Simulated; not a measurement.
# Cu3B4: a trial structure relaxed, part 3 of 3

Aim: relax a trial structure of Cu3B4 and see where it ends.

DFT PBE, scalar-relativistic, plane waves, PAW. Earlier steps stand in the parts before.

## Step 4: Full relaxation

The end of the coarse run is made exact in the group found at a tolerance of 0.06 Å and reduced to its primitive cell.

The input, input.yaml:

```yaml
crystal:
  lattice:
    - [2.4300534417, 1.4029920087, 3.4669984006]
    - [-2.4300534417, 1.4029920087, 3.4669984006]
    - [0.0, -2.8059840174, 3.4669984006]
  atoms:
    - { symbol: Cu, position: [0.4865859174, 0.9795228673, 0.4865859174] }
    - { symbol: Cu, position: [0.4865859174, 0.4865859174, 0.9795228673] }
    - { symbol: Cu, position: [0.9795228673, 0.4865859174, 0.4865859174] }
    - { symbol: B, position: [0.2332066764, 0.8816184746, 0.2332066764] }
    - { symbol: B, position: [0.2332066764, 0.2332066764, 0.8816184746] }
    - { symbol: B, position: [0.8816184746, 0.2332066764, 0.2332066764] }
    - { symbol: B, position: [0.4830436505, 0.4830436505, 0.4830436505] }
basis:
  ecutwfc: 420
kpoints:
  mp_grid: { grid: [12, 12, 12] }
hamiltonian:
  xc: pbe
scf:
  occupations: { method: gaussian, width: 0.1 }
output:
  forces: true
  stress: true
  eigenvalues: true
relax:
  adjacent_minimum: "off"
  f_tol: 0.01
  max_steps: 80
  cell: { stress_tol: 0.05 }
```

Started as:

```sh
dft run input.yaml --threads 1 --pin off --max-ram 2560MiB --backend cpu --events-out ev --progress --plain --runs-dir out
```

Standard output:

```text
Warning: RAYON_NUM_THREADS=1 ignored (pool sized by the plan → 1); use --threads N
Engine: dft, x86_64-unknown-linux-gnu
Pseudopotentials: kind: paw
Pseudopotential: Cu, paw, valence charge 19, recommended cutoff 420 eV (normal), Cu.paw
Pseudopotential: B, paw, valence charge 3, recommended cutoff 420 eV (normal), B.paw
Functional definition: PBE
  parameter kappa = 0.804
  parameter beta = 0.06672455060314922
  exchange = pbe_x(kappa = kappa, mu = beta*pi^2/3)
  correlation = pbe_c(beta = beta)
Crystal: 7 atoms, lattice volume = 70.921 Å³
Basis set: ecut = 420 eV, 1391 PW (Γ), exchange–correlation on 60×60×60 points (8 copies of the dense FFT grid, shifted against one another)
Bands: 42, of which v1, the nominal top of the filled ones, is band 35 counted from 1 (34 counted from 0)
Symmetry: 6 space group operations
Space group: R3m (ITA 160), of the structure as read, at distance tolerance 4.1e-5 Å
k-points: 189 of 1728 (time reversal used)
Non-local potential: Cu, projectors of the file, l = 0: 3, l = 1: 2, l = 2: 3, l = 3: 1
Non-local potential: B, projectors of the file, l = 0: 2, l = 1: 2, l = 2: 1
PAW form: soft (Blöchl's): semilocal exchange-correlation on the pseudo side does not see the compensation charge
PAW one-centre angular grid: Cu, 590 points (default); XC on 64 Gauss nodes
PAW one-centre angular grid: B, 110 points (default); XC on 64 Gauss nodes
Initial density: superposition of atomic densities (neutral atoms: chi_scale 0, normalization atom), corrected by the library's trained network
Initial wavefunctions: pseudopotential atomic-orbital guess
Functional: x = pbe(κ = 0.804, μ = 0.2195149727645171), c = pbe(β = 0.06672455060314922)
SCF iter   1: F=—  HF=-20496.773293 eV  |F-HF|=—  |Δ(HF+E_count)|=         —  Δρ=4.35e-3  dr2=1.03e-2  ethr=1.77e-3  ⟨swp⟩=6.1  Hψ=31482  notcnv=0  defer=27
preconditioner: auto → LDOS  [metal: Δε(μ)=0.011 eV  Ē_g=8.952 eV  σ=0.100 eV  W_gap=0.06  n_scr=20 (ndim 8)  ℏωp=29.6 eV  f_vac=0.063  D(μ)=1.75/eV (n_scr^D=14)  β→1.0]
SCF iter   2: F=—  HF=-20496.775012 eV  |F-HF|=—  |Δ(HF+E_count)|=   1.72e-3  Δρ=2.09e-3  dr2=3.79e-3  ethr=1.50e-5  ⟨swp⟩=2.0  Hψ=14452  notcnv=0  defer=199
SCF iter   3: F=—  HF=-20496.774065 eV  |F-HF|=—  |Δ(HF+E_count)|=   9.47e-4  Δρ=1.42e-3  dr2=9.50e-4  ethr=5.49e-6  ⟨swp⟩=2.0  Hψ=11782  notcnv=0  defer=199
SCF iter   4: F=—  HF=-20496.773882 eV  |F-HF|=—  |Δ(HF+E_count)|=   1.83e-4  Δρ=5.12e-4  dr2=1.33e-4  ethr=1.38e-6  ⟨swp⟩=2.0  Hψ=11332  notcnv=0  defer=199
SCF iter   5: F=—  HF=-20496.773858 eV  |F-HF|=—  |Δ(HF+E_count)|=   2.41e-5  Δρ=1.23e-4  dr2=7.75e-6  ethr=1.93e-7  ⟨swp⟩=2.0  Hψ=11154  notcnv=0  defer=199
SCF iter   6: F=—  HF=-20496.773857 eV  |F-HF|=—  |Δ(HF+E_count)|=   9.47e-7  Δρ=5.57e-5  dr2=1.46e-6  ethr=1.12e-8  ⟨swp⟩=2.0  Hψ=11739  notcnv=0  defer=199
SCF iter   7: F=-20496.773857 eV  HF=-20496.773857 eV  |F-HF|=9.64e-9  |Δ(HF+E_count)|=   9.55e-8  Δρ=2.87e-6  dr2=5.42e-9  ethr=1.45e-10  ⟨swp⟩=8.4  Hψ=38412  notcnv=0
SCF 1 converged in 7 iterations: F = -20496.773857 eV  dr2 = 5.42e-9
relax step   1: F+E_penalty+E_count = -20496.77385682 eV  Δ(F+E_penalty+E_count) = +0.000e0 eV  max|allowed force component| = 1.060e-2 eV/Å  Δτ_max = 0.0000 Å  P = +0.106 GPa  Ω = 70.921 Å³  (7 SCF iters, dr2 threshold 1.00e-7 eV, accepted)
Crystal: 7 atoms, lattice volume = 70.944 Å³
Initial density: handed on by an earlier stage of this run
Initial wavefunctions: those handed on with the density
iter 1 solved again at ethr=5.77e-8 eV; its pass at ethr=3.10e-3 eV (dr2=3.98e-5 eV) is discarded
SCF iter   1: F=—  HF=-20496.773897 eV  |F-HF|=—  |Δ(HF+E_count)|=         —  Δρ=2.33e-4  dr2=3.79e-5  ethr=5.77e-8  ⟨swp⟩=2.2  Hψ=32659  notcnv=0
preconditioner: auto → LDOS  [metal: Δε(μ)=0.013 eV  Ē_g=8.945 eV  σ=0.100 eV  W_gap=0.07  n_scr=20 (ndim 8)  ℏωp=29.6 eV  f_vac=0.063  D(μ)=1.77/eV (n_scr^D=14)  β→1.0]
SCF iter   2: F=—  HF=-20496.773898 eV  |F-HF|=—  |Δ(HF+E_count)|=   1.05e-6  Δρ=2.74e-4  dr2=2.94e-5  ethr=5.49e-8  ⟨swp⟩=2.0  Hψ=11694  notcnv=0
SCF iter   3: F=—  HF=-20496.773893 eV  |F-HF|=—  |Δ(HF+E_count)|=   5.09e-6  Δρ=1.31e-4  dr2=7.38e-6  ethr=4.26e-8  ⟨swp⟩=2.7  Hψ=13874  notcnv=0
SCF iter   4: F=—  HF=-20496.773892 eV  |F-HF|=—  |Δ(HF+E_count)|=   1.54e-6  Δρ=2.97e-5  dr2=4.14e-7  ethr=1.07e-8  ⟨swp⟩=2.2  Hψ=10444  notcnv=0
SCF iter   5: F=-20496.773891 eV  HF=-20496.773891 eV  |F-HF|=1.83e-9  |Δ(HF+E_count)|=   8.16e-8  Δρ=2.83e-6  dr2=2.90e-9  ethr=3.96e-10  ⟨swp⟩=4.3  Hψ=26589  notcnv=0
SCF 2 converged in 5 iterations: F = -20496.773891 eV  dr2 = 2.90e-9
relax step   2: F+E_penalty+E_count = -20496.77389146 eV  Δ(F+E_penalty+E_count) = -3.464e-5 eV  max|allowed force component| = 7.214e-3 eV/Å  Δτ_max = 0.0001 Å  P = +0.060 GPa  Ω = 70.944 Å³  energy of the carried Pulay correction = -2.936e-5 eV  (5 SCF iters, dr2 threshold 2.74e-7 eV, accepted)
Crystal: 7 atoms, lattice volume = 70.975 Å³
iter 1 solved again at ethr=1.14e-7 eV; its pass at ethr=3.10e-3 eV (dr2=7.89e-5 eV) is discarded
SCF iter   1: F=—  HF=-20496.773902 eV  |F-HF|=—  |Δ(HF+E_count)|=         —  Δρ=3.26e-4  dr2=7.51e-5  ethr=1.14e-7  ⟨swp⟩=2.2  Hψ=32702  notcnv=0
preconditioner: auto → LDOS  [metal: Δε(μ)=0.012 eV  Ē_g=8.942 eV  σ=0.100 eV  W_gap=0.07  n_scr=20 (ndim 8)  ℏωp=29.6 eV  f_vac=0.063  D(μ)=1.76/eV (n_scr^D=14)  β→1.0]
SCF iter   2: F=—  HF=-20496.773902 eV  |F-HF|=—  |Δ(HF+E_count)|=   6.67e-7  Δρ=3.84e-4  dr2=5.93e-5  ethr=1.09e-7  ⟨swp⟩=2.0  Hψ=11761  notcnv=0
SCF iter   3: F=—  HF=-20496.773892 eV  |F-HF|=—  |Δ(HF+E_count)|=   1.05e-5  Δρ=1.83e-4  dr2=1.44e-5  ethr=8.60e-8  ⟨swp⟩=2.5  Hψ=13193  notcnv=0
SCF iter   4: F=—  HF=-20496.773889 eV  |F-HF|=—  |Δ(HF+E_count)|=   3.01e-6  Δρ=4.13e-5  dr2=8.22e-7  ethr=2.08e-8  ⟨swp⟩=2.2  Hψ=10438  notcnv=0
SCF iter   5: F=-20496.773889 eV  HF=-20496.773889 eV  |F-HF|=2.62e-9  |Δ(HF+E_count)|=   1.67e-7  Δρ=4.27e-6  dr2=6.41e-9  ethr=1.32e-10  ⟨swp⟩=3.5  Hψ=32183  notcnv=0
SCF 3 converged in 5 iterations: F = -20496.773889 eV  dr2 = 6.41e-9
relax step   3: F+E_penalty+E_count = -20496.77388870 eV  Δ(F+E_penalty+E_count) = +2.764e-6 eV  max|allowed force component| = 1.644e-3 eV/Å  Δτ_max = 0.0004 Å  P = -0.000 GPa  Ω = 70.975 Å³  energy of the carried Pulay correction = -6.822e-5 eV  (5 SCF iters, dr2 threshold 9.13e-8 eV, accepted)
Initial wavefunctions: pseudopotential atomic-orbital guess (no wavefunctions were taken with the density)
iter 1 solved again at ethr=1.62e-7 eV; its pass at ethr=3.10e-3 eV (dr2=1.11e-4 eV) is discarded
SCF iter   1: F=—  HF=-20496.773963 eV  |F-HF|=—  |Δ(HF+E_count)|=         —  Δρ=5.57e-6  dr2=6.13e-9  ethr=1.62e-7  ⟨swp⟩=3.8  Hψ=52089  notcnv=0
eigensolver tolerance schedule: the retry pair's looser diagonalisation over-reported the residual by 18177.90 of it (diagonalisation noise at 17.92 of the residual, at the tolerance the schedule requests for it); recorded, not acted on — ethr = c·dr2/N_el stays at c = 1.0e-1
preconditioner: auto → LDOS  [metal: Δε(μ)=0.011 eV  Ē_g=8.940 eV  σ=0.100 eV  W_gap=0.06  n_scr=20 (ndim 8)  ℏωp=29.6 eV  f_vac=0.063  D(μ)=1.76/eV (n_scr^D=14)  β→1.0]
SCF iter   2: F=—  HF=-20496.773967 eV  |F-HF|=—  |Δ(HF+E_count)|=   3.47e-6  Δρ=4.39e-6  dr2=6.30e-9  ethr=8.88e-12  ⟨swp⟩=3.2  Hψ=20252  notcnv=0
SCF iter   3: F=—  HF=-20496.773967 eV  |F-HF|=—  |Δ(HF+E_count)|=  4.04e-10  Δρ=5.09e-6  dr2=1.18e-8  ethr=8.88e-12  ⟨swp⟩=2.0  Hψ=14474  notcnv=0
SCF iter   4: F=—  HF=-20496.773966 eV  |F-HF|=—  |Δ(HF+E_count)|=   1.55e-9  Δρ=2.91e-6  dr2=3.72e-9  ethr=8.88e-12  ⟨swp⟩=1.0  Hψ=7939  notcnv=0
SCF iter   5: F=—  HF=-20496.773966 eV  |F-HF|=—  |Δ(HF+E_count)|=  7.53e-10  Δρ=6.55e-7  dr2=1.81e-10  ethr=5.39e-12  ⟨swp⟩=2.3  Hψ=10768  notcnv=0
SCF iter   6: F=-20496.773966 eV  HF=-20496.773966 eV  |F-HF|=3.64e-12  |Δ(HF+E_count)|=  4.37e-11  Δρ=5.48e-8  dr2=9.14e-13  ethr=1.00e-12  ⟨swp⟩=4.4  Hψ=29624  notcnv=0
SCF 4 converged in 6 iterations: F = -20496.773966 eV  dr2 = 9.14e-13
relax step   4: F+E_penalty+E_count = -20496.77396650 eV  Δ(F+E_penalty+E_count) = -7.780e-5 eV  max|allowed force component| = 1.654e-3 eV/Å  Δτ_max = 0.0000 Å  P = -0.001 GPa  Ω = 70.975 Å³  stress off target by 7.97e-3 GPa  SCF on the basis re-selected at this cell (its energy is not comparable with the rows above)  (6 SCF iters)
basis re-selected at this cell: Δ(F+E_penalty+E_count) = -7.780e-5 eV, ΔP = -0.000 GPa vs the last step (what re-selecting the basis moved, of the pressure what is left beyond the Pulay correction that the steps carried, after the strain that the cell walked since its last selection, with what the two solves' SCF thresholds leave and, on support functions, any second-order correction that the steps lacked; it is no measure of the basis error at this ecutwfc). This SCF's stress stands 7.97e-3 GPa from its target on what of the cell is left free (relax.cell.stress_tol is 5.00e-2 GPa) and its largest allowed force component is 1.65e-3 eV/Å (relax.f_tol is 1.00e-2 eV/Å): within both
SCF converged after 6 iterations
Free energy (F): -20496.773966 eV
Harris-Foulkes:  -20496.773966 eV  (|F-HF|=3.64e-12)
Internal energy: -20496.765145 eV  (E = F + TS)
E sigma→0 (E₀):  -20496.769556 eV
Entropy (-TS):   -0.008822 eV (-1.260 meV/atom)
Fermi energy:    11.732459 eV
--- Per-component energies (eV) ---
  E_band       = -1324.798920
  E_kinetic    = 1087.846667
  E_local      = -15938.781368  (includes V_loc(G=0)·N_el)
  E_nonlocal   = 1209.058762
  E_hartree    = 7084.092031
  E_xc         = -396.485070
  E_vxc        = -498.465291  (∫ρ·V_xc dr)
  E_paw        = -5295.641344  (= ΣΔE_a)
  E_vpaw       = -1352.642465  (= ΣTr[D̂ρ^β])
  E_aug_tail   = 0.000844  (compensation charges beyond the density's cutoff)
  E_ewald      = -8246.855665
  E_smearing   = -0.008822  (= −TS)
  E_closure    = -0.000000  (closes the sum)
  Σ components = -20496.773966   (vs F -20496.773966, Δ=0.00e0)
--- Forces (eV/Å), atoms counted from 1 ---
  atom   1  Cu     0.00042632    -0.00024614     0.00072513
  atom   2  Cu     0.00000000     0.00049227     0.00072513
  atom   3  Cu    -0.00042632    -0.00024614     0.00072513
  atom   4  B      0.00032459    -0.00018740    -0.00017381
  atom   5  B     -0.00000000     0.00037480    -0.00017381
  atom   6  B     -0.00032459    -0.00018740    -0.00017381
  atom   7  B      0.00000000    -0.00000000    -0.00165381
  max |Σ_I F_I| component: 1.50e-7 eV/Å
--- Stress (GPa, compression-positive) ---
        0.002995      -0.000000      -0.000000
       -0.000000       0.002995      -0.000000
       -0.000000      -0.000000      -0.007968
  P = ⅓ Tr σ = -0.0007 GPa (-0.007 kbar)
--- Band table (eV; the first three rows and the last of 189) ---
  k-point 0: bands = ["-101.3655", "-101.3513", "-101.3513", "-58.8993", "-58.8337", "-58.8337", "-58.7041", "-58.6882", "-58.6882", "-58.6281", "-58.6259", "-58.6259", "-0.9692", "3.0747", "5.5594", "5.5594", "6.5534", "6.5606", "6.9690", "6.9690", "7.8622", "7.8622", "8.2926", "8.3747", "8.3747", "8.8270", "8.9752", "9.0400", "9.0400", "9.1622", "9.1622", "9.9716", "10.9924", "11.1088", "11.1088", "12.7957", "12.7957", "14.5769", "16.8328", "17.7238", "17.7238", "19.5062"]
  k-point 1: bands = ["-101.3653", "-101.3515", "-101.3513", "-58.8981", "-58.8343", "-58.8335", "-58.7034", "-58.6879", "-58.6872", "-58.6289", "-58.6274", "-58.6262", "-0.9201", "2.9928", "5.5192", "5.5519", "6.4970", "6.6438", "6.9547", "7.0223", "7.7764", "7.8984", "8.2695", "8.3815", "8.4607", "8.6553", "8.9828", "9.0353", "9.1330", "9.1602", "9.2157", "9.9213", "10.7321", "11.1199", "11.2405", "12.7414", "13.0123", "14.6815", "16.8927", "17.7092", "17.9214", "19.6514"]
  k-point 2: bands = ["-101.3647", "-101.3521", "-101.3513", "-58.8946", "-58.8364", "-58.8331", "-58.7014", "-58.6872", "-58.6845", "-58.6318", "-58.6317", "-58.6264", "-0.7753", "2.7571", "5.4222", "5.5271", "6.4645", "6.7473", "6.9336", "7.1615", "7.6256", "7.9922", "8.1503", "8.4000", "8.4713", "8.6489", "9.0007", "9.0197", "9.0753", "9.1590", "9.3548", "9.7812", "10.4926", "11.1593", "11.2748", "12.6185", "13.4793", "14.9728", "17.0665", "17.8394", "18.4108", "19.0842"]
  k-point 188: bands = ["-101.3655", "-101.3513", "-101.3513", "-58.8997", "-58.8333", "-58.8333", "-58.7044", "-58.6883", "-58.6883", "-58.6280", "-58.6258", "-58.6258", "0.3480", "3.2637", "3.7512", "4.6825", "4.6825", "6.6350", "7.2446", "7.5295", "7.5295", "7.6512", "7.6512", "8.2637", "8.3963", "8.3963", "8.8210", "9.0290", "9.0290", "9.3128", "9.3128", "9.9712", "11.0209", "11.0209", "11.7891", "14.0979", "14.0979", "16.3782", "19.0922", "19.4701", "19.4701", "20.5806"]
--- Relaxed structure (3 steps of the walk, 3 accepted, 1 SCFs on fresh bases) ---
  F+E_penalty+E_count = -20496.77396650 eV   max|allowed force component| = 1.654e-3 eV/Å   (the final SCF, on the basis selected at the relaxed cell)
  cell:  # Å, volume = 70.9753 Å³
    - [2.4294924507114755, 1.402668120412434, 3.4712464710760464]
    - [-2.4294924507114755, 1.402668120412434, 3.4712464710760464]
    - [5.114247085659061e-19, -2.805336240824868, 3.4712464710760464]
  atoms:
    - { symbol: Cu, position: [0.48660808921521387, 0.9795538181495329, 0.4866080892152139] }
    - { symbol: Cu, position: [0.4866080892152139, 0.4866080892152139, 0.9795538181495329] }
    - { symbol: Cu, position: [0.9795538181495329, 0.48660808921521387, 0.4866080892152139] }
    - { symbol: B, position: [0.23324202078244355, 0.8815208227737084, 0.23324202078244363] }
    - { symbol: B, position: [0.23324202078244374, 0.23324202078244374, 0.8815208227737084] }
    - { symbol: B, position: [0.8815208227737084, 0.23324202078244355, 0.23324202078244363] }
    - { symbol: B, position: [0.4829953190814435, 0.4829953190814435, 0.4829953190814435] }
```

It took 6.5 min on 1 thread of Intel Xeon at 2.50GHz (Skylake/Cascade Lake), shared host; peak memory 0.68 GiB.

The steps of the relaxation:

| step | energy from step 1 (eV/cell) | largest force component (eV/Å) | pressure (GPa) | volume (Å³) |
| --- | --- | --- | --- | --- |
| 1 | 0.0000 | 0.0106 | 0.11 | 70.92 |
| 2 | 0.0000 | 0.0072 | 0.06 | 70.94 |
| 3 | 0.0000 | 0.0016 | 0.00 | 70.98 |
| 4 | -0.0001 | 0.0017 | 0.00 | 70.98 |

Step 1 is the start. Step 4 repeats the geometry before it on a plane-wave basis chosen anew for that cell, so its energy need not be comparable with the rows above.

Lengths and angles in the start's conventional setting:

|  | before | after | change |
| --- | --- | --- | --- |
| a (Å) | 4.860 | 4.859 | 0.0 % |
| b (Å) | 4.860 | 4.859 | 0.0 % |
| c (Å) | 10.401 | 10.414 | +0.1 % |
| volume (Å³/atom) | 10.13 | 10.14 | +0.1 % |
| shortest distance (Å) | 1.709 | 1.709 | 0.0 % |
| space group (0.01 Å) | R3m | R3m | same |

The run keeps the 6 symmetry operations of the start, so it could not have lowered the symmetry.

## Step 5: Changed: lower_state_search standard, scf.algorithm density_mixing

The input, input.yaml:

```yaml
crystal:
  lattice:
    - [2.4294924507, 1.4026681204, 3.4712464711]
    - [-2.4294924507, 1.4026681204, 3.4712464711]
    - [0.0, -2.8053362408, 3.4712464711]
  atoms:
    - { symbol: Cu, position: [0.4866080892, 0.9795538181, 0.4866080892] }
    - { symbol: Cu, position: [0.4866080892, 0.4866080892, 0.9795538181] }
    - { symbol: Cu, position: [0.9795538181, 0.4866080892, 0.4866080892] }
    - { symbol: B, position: [0.2332420208, 0.8815208228, 0.2332420208] }
    - { symbol: B, position: [0.2332420208, 0.2332420208, 0.8815208228] }
    - { symbol: B, position: [0.8815208228, 0.2332420208, 0.2332420208] }
    - { symbol: B, position: [0.4829953191, 0.4829953191, 0.4829953191] }
basis:
  ecutwfc: 420
kpoints:
  mp_grid: { grid: [12, 12, 12] }
hamiltonian:
  xc: pbe
scf:
  occupations: { method: gaussian, width: 0.1 }
  lower_state_search: standard
  algorithm: density_mixing
output:
  forces: true
  eigenvalues: true
  stress: true
```

Started as:

```sh
dft run input.yaml --threads 1 --pin off --max-ram 2560MiB --backend cpu --events-out ev --progress --plain --runs-dir out
```

Standard output, shortened:

```text
Warning: RAYON_NUM_THREADS=1 ignored (pool sized by the plan → 1); use --threads N
[...]
Pseudopotentials: kind: paw
Pseudopotential: Cu, paw, valence charge 19, recommended cutoff 420 eV (normal), Cu.paw
Pseudopotential: B, paw, valence charge 3, recommended cutoff 420 eV (normal), B.paw
Functional definition: PBE
[...]
Crystal: 7 atoms, lattice volume = 70.975 Å³
[...]
  atom   4  B      0.00034143    -0.00019712    -0.00018221
  atom   5  B     -0.00000000     0.00039425    -0.00018221
  atom   6  B     -0.00034143    -0.00019712    -0.00018221
  atom   7  B      0.00000000     0.00000000    -0.00166145
[...]
--- Stress (GPa, compression-positive) ---
        0.002895       0.000000       0.000000
        0.000000       0.002895      -0.000000
        0.000000      -0.000000      -0.008117
  P = ⅓ Tr σ = -0.0008 GPa (-0.008 kbar)
--- Band table (eV; the first three rows and the last of 189) ---
[...]
```

Run time: 90 s. Hardware: 1 thread of Intel Xeon at 2.50GHz (Skylake/Cascade Lake), shared host; peak memory 0.64 GiB.

```
    run     ending  energy change  pressure (GPa)  gap (eV)  force (eV/Å)  cycles     time
 step 4  converged              0             0.0      0.00          0.00       -  6.5 min
variant  converged   0.0 meV/atom             0.0      0.00          0.00       7     90 s
```

The changed input (search for lower states and solver) leaves the energy the same to the digits printed.

## Step 6: Summary of results

What follows sums up all 3 parts. Changes of volume or cell count from the first structure of part 1.

| quantity | value |
| --- | --- |
| symmetry at the end (tolerance 0.05 Å) | space group R3m (No. 160) |
| conventional cell | a = 4.859 Å, b = 4.859 Å, c = 10.414 Å, α = 90.00°, β = 90.00°, γ = 120.00° |
| volume | 10.14 Å³/atom |
| energy over the elements | +0.34 eV/atom |
| gap on the mesh | none (metal) |

The space group R3m (No. 160) is kept, and the volume per atom grows by 3.1 % from the first guess. With a positive formation energy it can't be a ground state. No finished test with a distortion of lower symmetry is shown, so the end may be a saddle point. Where forces pass 15 eV/Å atoms stand far too close, the PAW spheres overlap strongly and those numbers are rough.
